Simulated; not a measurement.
# C2H4BFS: single point from an input written key by key

A script is to give a single point from an input written key by key; the system is C2H4BFS. SMILES: C=C(F)BS.

Computed with the Python package of the program. Level of theory: r2SCAN/cc-pVDZ.

## (1) Starting point

Bond lengths: C1–C2 1.358 Å, C2–F3 1.365 Å, C2–B4 1.565 Å, B4–S5 1.942 Å, C1–H6 1.126 Å, C1–H7 1.052 Å, B4–H8 1.175 Å, S5–H9 1.374 Å. Angles: C1–C2–F3 119.1°, C1–C2–B4 120.5°, F3–C2–B4 120.2°, C2–C1–H6 117.9°, C2–C1–H7 122.5°, H6–C1–H7 119.1°, C2–B4–S5 117.8°, C2–B4–H8 123.1°, S5–B4–H8 118.8°, B4–S5–H9 88.5°.

The script holds or builds the structure itself.

## (2) The code

deck_c2h4bfs.py

```python
# -*- coding: utf-8 -*-
"""C2H4BFS through the session interface."""

import dft as az


def main():
    deck = {
        "crystal": {
            "periodic": [False, False, False],
            "atoms": [
                {"symbol": "C", "position_ang": [0.7325, 0.1904, 1.5108]},
                {"symbol": "C", "position_ang": [-0.0818, -0.3153, 0.5487]},
                {"symbol": "F", "position_ang": [-0.6435, -1.5455, 0.7325]},
                {"symbol": "B", "position_ang": [-0.2959, 0.4556, -0.7961]},
                {"symbol": "S", "position_ang": [-1.444, -0.3579, -2.1344]},
                {"symbol": "H", "position_ang": [1.1249, 1.2362, 1.3717]},
                {"symbol": "H", "position_ang": [0.9014, -0.3028, 2.4247]},
                {"symbol": "H", "position_ang": [0.124, 1.5357, -0.9914]},
                {"symbol": "H", "position_ang": [-0.329, -0.9427, -2.6836]},
            ],
        },
        "basis": {"gaussian": {"orbitals": "cc-pVDZ"}},
        "hamiltonian": {"xc": "r2scan"},
    }
    session = az.Session.from_dict(deck)
    rep = session.plan(threads=1).execute().report

    print("reference energy %16.6f eV" % rep["reference_energy_ev"])
    print("total energy     %16.6f eV" % rep["free_energy_ev"])
    print("occupied orbitals outside the frozen core (up, down):", rep["n_occupied"], " frozen:", rep["n_frozen"], " virtual:", rep["n_virtual"])
    symbols = ["C", "C", "F", "B", "S", "H", "H", "H", "H"]


if __name__ == "__main__":
    main()
```

## (3) Running it

On the command line:

```sh
python deck_c2h4bfs.py
```

What it wrote:

```text
reference energy    -16363.506042 eV
total energy        -16363.506042 eV
occupied orbitals outside the frozen core (up, down): [23, 23]  frozen: 0  virtual: [71, 71]
```

It took 3.5 s on 1 thread of AMD EPYC 7B13 (Zen 3), shared host; peak memory 0.2 GiB.

## (4) The run's own record

The report of the run holds:

```csv
item,value
SCF cycles in all,19
orbitals,94
total energy (eV),-16363.50604
```

## (5) Again, from the shell

The engine's input of that run, saved to a file, gives the whole log.

input.yaml

```yaml
crystal:
  periodic: [false, false, false]
  atoms:
    - { symbol: C, position_ang: [0.7325, 0.1904, 1.5108] }
    - { symbol: C, position_ang: [-0.0818, -0.3153, 0.5487] }
    - { symbol: F, position_ang: [-0.6435, -1.5455, 0.7325] }
    - { symbol: B, position_ang: [-0.2959, 0.4556, -0.7961] }
    - { symbol: S, position_ang: [-1.444, -0.3579, -2.1344] }
    - { symbol: H, position_ang: [1.1249, 1.2362, 1.3717] }
    - { symbol: H, position_ang: [0.9014, -0.3028, 2.4247] }
    - { symbol: H, position_ang: [0.124, 1.5357, -0.9914] }
    - { symbol: H, position_ang: [-0.329, -0.9427, -2.6836] }
basis:
  gaussian: { orbitals: cc-pVDZ }
hamiltonian:
  xc: r2scan
```

On the command line:

```sh
dft run input.yaml --threads 1 --pin off --max-ram 4096MiB --backend cpu --events-out ev --progress --plain --runs-dir out
```

What it wrote:

```text
Warning: RAYON_NUM_THREADS=1 ignored (pool sized by the plan → 1); use --threads N
Engine: dft, x86_64-unknown-linux-gnu
Functional definition: r2SCAN
  parameter k0 = 0.174
  parameter k1 = 0.065
  parameter a1 = 4.9479
  exchange = r2scan_x(k0 = k0, k1 = k1, a1 = a1)
  correlation = r2scan_c
1133 factors; their error is unknown
mean field evaluation 1: about -16359.6964 eV, gradient 3.8e1 eV
mean field evaluation 2: about -16354.7034 eV, gradient 5.2e1 eV
mean field evaluation 4: about -16363.4949 eV, gradient 4.9e0 eV
mean field evaluation 8: about -16363.5614 eV, gradient 2.3e-1 eV
mean field evaluation 16: about -16363.5060 eV, gradient 2.7e-4 eV
mean field -16363.50603322 eV, -601.3477551380 hartree, gradient 1.3e-5 eV, S^2 0.000000; 0 other end points of the search recorded, 0 dependent functions left out
reference -16363.50604185 eV, -601.3477554553 hartree; 23, 23 occupied and 71, 71 virtual orbitals, 1133 factors
Total energy: -16363.50604185 eV, -601.3477554553 hartree
```

It took 3.5 s on 1 thread of AMD EPYC 7B13 (Zen 3), shared host; peak memory 0.15 GiB.

Script and command line differ by 0.000 meV in the energy.

## (6) Summary of results

```
    quantity           value
total energy  -16363.5060 eV
```

**Reading.** The run converged in 19 cycles with 94 orbitals. The geometry is a force-field or estimated start, not a minimum of this method, and the basis set is short of its limit.
